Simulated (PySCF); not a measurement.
# CH3FGeS (SMILES F[CH]1[S][GeH2]1) at 3 levels

Aim: a comparison of 3 runs (MP2/x2c-SVPall, MP2/x2c-TZVPall, MP2/x2c-TZVPPall) of CH3FGeS. 

The calculation is run with PySCF 2.14.0.

## Step 1: The system as given

CH3FGeS has 7 atoms, charge 0, and is taken as a singlet. As SMILES, `F[CH]1[S][GeH2]1`. Geometry: relaxed at PBE0-D4/def2-TZVP.

Bond lengths: F1–C2 1.364 Å, C2–S3 1.820 Å, C2–Ge4 1.943 Å, S3–Ge4 2.204 Å, C2–H5 1.087 Å, Ge4–H6 1.527 Å, Ge4–H7 1.525 Å. Some angles: F1–C2–S3 115.4°, F1–C2–Ge4 118.9°, S3–C2–Ge4 71.6°, C2–S3–Ge4 56.8°, C2–Ge4–S3 51.6°, F1–C2–H5 110.0°, S3–C2–H5 114.3°, Ge4–C2–H5 121.6°, C2–Ge4–H6 121.4°, C2–Ge4–H7 117.7°.

## Step 2: The energy at MP2/x2c-SVPall (sfX2C) (run 1)

File mol.xyz:

```xyz
7

F     -0.249100    -0.099400    -1.988100
C     -0.596800    -0.308400    -0.686300
S      0.265900    -1.680400     0.141800
Ge     0.527900     0.431200     0.715500
H     -1.678800    -0.337800    -0.591600
H     -0.054800     0.853200     2.062900
H      1.846800     1.073600     0.300000
```

File job.py:

```python
from pyscf import gto, scf, mp

mol = gto.Mole()
mol.atom = 'mol.xyz'
mol.max_memory = 1860
mol.spin = 0
mol.verbose = 4
mol.basis = 'x2c-svpall'
mol.build()

calc0 = scf.RHF(mol)
calc0 = calc0.sfx2c1e()
calc0.conv_tol = 1e-10
calc0.kernel()
if not calc0.converged:
    calc0 = calc0.newton().run(calc0.mo_coeff, calc0.mo_occ)

pt = mp.MP2(calc0, frozen=16).run()
etot = pt.e_tot
print(f'total energy: {etot:.8f} hartree')
```

Launch:

```sh
OMP_NUM_THREADS=1 python job.py
```

The program printed:

```text
PySCF version 2.14.0

[... 69 lines left out ...]
converged SCF energy = -2634.20553610751
[... 1 line left out ...]
******** <class 'pyscf.mp.mp2.RMP2'> ********
nocc = 17, nmo = 77
frozen orbitals 16
E(RMP2) = -2634.88809539304  E_corr = -0.682559285525977
E(SCS-RMP2) = -2634.86049625535  E_corr = -0.654960147839903
E_corr(same-spin) = -0.189358840143771
E_corr(oppo-spin) = -0.493200445382205
total energy: -2634.88809539 hartree
```

It took 3.6 s on 1 thread of Arm Neoverse V1, shared host; peak memory 0.23 GiB.

## Step 3: A single-point energy at MP2/x2c-TZVPall (sfX2C) (run 2)

File job.py:

```python
from pyscf import gto, scf, mp

mol = gto.M(
    atom='''
F     -0.470731    -0.187839    -3.756965
C     -1.127789    -0.582792    -1.296919
S      0.502478    -3.175496     0.267963
Ge     0.997586     0.814850     1.352099
H     -3.172472    -0.638349    -1.117962
H     -0.103557     1.612314     3.898316
H      3.489946     2.028810     0.566918
''',
    max_memory=1860,
    unit='bohr',
    verbose=3,
    basis='x2c-tzvpall',
)

mf = scf.RHF(mol)
mf = mf.sfx2c1e()
mf.conv_tol = 1e-10
mf.kernel()
if not mf.converged:
    mf = mf.newton().run(mf.mo_coeff, mf.mo_occ)

pt = mp.MP2(mf, frozen=16).run()
energy = pt.e_tot
print('E = %.10f Eh' % energy)
```

Launch:

```sh
OMP_NUM_THREADS=1 python job.py
```

The program printed:

```text
converged SCF energy = -2634.89739295685
E(RMP2) = -2635.73299158387  E_corr = -0.835598627021515
E(SCS-RMP2) = -2635.70551487936  E_corr = -0.808121922509158
E = -2635.7329915839 Eh
```

Wall time 20 s (1 thread of Arm Neoverse V1, shared host); peak memory 1.1 GiB.

## Step 4: A single-point energy at MP2/x2c-TZVPPall (sfX2C) (run 3)

File input.py:

```python
from pyscf import gto, mp

molecule = gto.M(
    atom='''
F     -0.470731    -0.187839    -3.756965
C     -1.127789    -0.582792    -1.296919
S      0.502478    -3.175496     0.267963
Ge     0.997586     0.814850     1.352099
H     -3.172472    -0.638349    -1.117962
H     -0.103557     1.612314     3.898316
H      3.489946     2.028810     0.566918
''',
    verbose=3,
    max_memory=1860,
    basis='x2c-tzvppall',
    spin=0,
    unit='bohr',
)

hf = molecule.RHF()
hf = hf.sfx2c1e()
hf.conv_tol = 1e-10
hf.kernel()
if not hf.converged:
    hf = hf.newton().run(hf.mo_coeff, hf.mo_occ)

pt = mp.MP2(hf, frozen=16).run()
e_tot = pt.e_tot
print(f'total energy: {e_tot:.8f} hartree')
```

Launch:

```sh
OMP_NUM_THREADS=1 python input.py
```

The program printed:

```text
converged SCF energy = -2634.89827923546
E(RMP2) = -2635.7464587255  E_corr = -0.848179490040936
E(SCS-RMP2) = -2635.72010533094  E_corr = -0.821826095483721
total energy: -2635.74645873 hartree
```

Run time: 79 s. Hardware: 1 thread of Arm Neoverse V1, shared host; peak memory 2.8 GiB.

## Step 5: All runs side by side

| run | level | energy (Eh) | dipole moment (D) of the reference | HOMO energy (eV) | LUMO energy (eV) | wall time |
| --- | --- | --- | --- | --- | --- | --- |
| 1 | MP2/x2c-SVPall (sfX2C) | -2634.888095 | 3.16 | -9.90 | 2.57 | 3.6 s |
| 2 | MP2/x2c-TZVPall (sfX2C) | -2635.732992 | 3.02 | -9.88 | 2.24 | 20 s |
| 3 | MP2/x2c-TZVPPall (sfX2C) | -2635.746459 | 3.02 | -9.88 | 2.24 | 79 s |

## Step 6: What came out

```
                                           quantity           value
                                run 3: total energy  -2635.74646 Eh
        run 3: dipole moment (Hartree–Fock density)          3.02 D
         run 3: HOMO energy (Hartree–Fock orbitals)        -9.88 eV
         run 3: LUMO energy (Hartree–Fock orbitals)         2.24 eV
       run 3: HOMO–LUMO gap (Hartree–Fock orbitals)        12.11 eV
run 3: correlation energy (16 core orbitals frozen)      -848.2 mEh
```

**Reading.** Over the runs the total energy spans 23.357 eV. All runs together took 1.7 min, the longest 79 s.
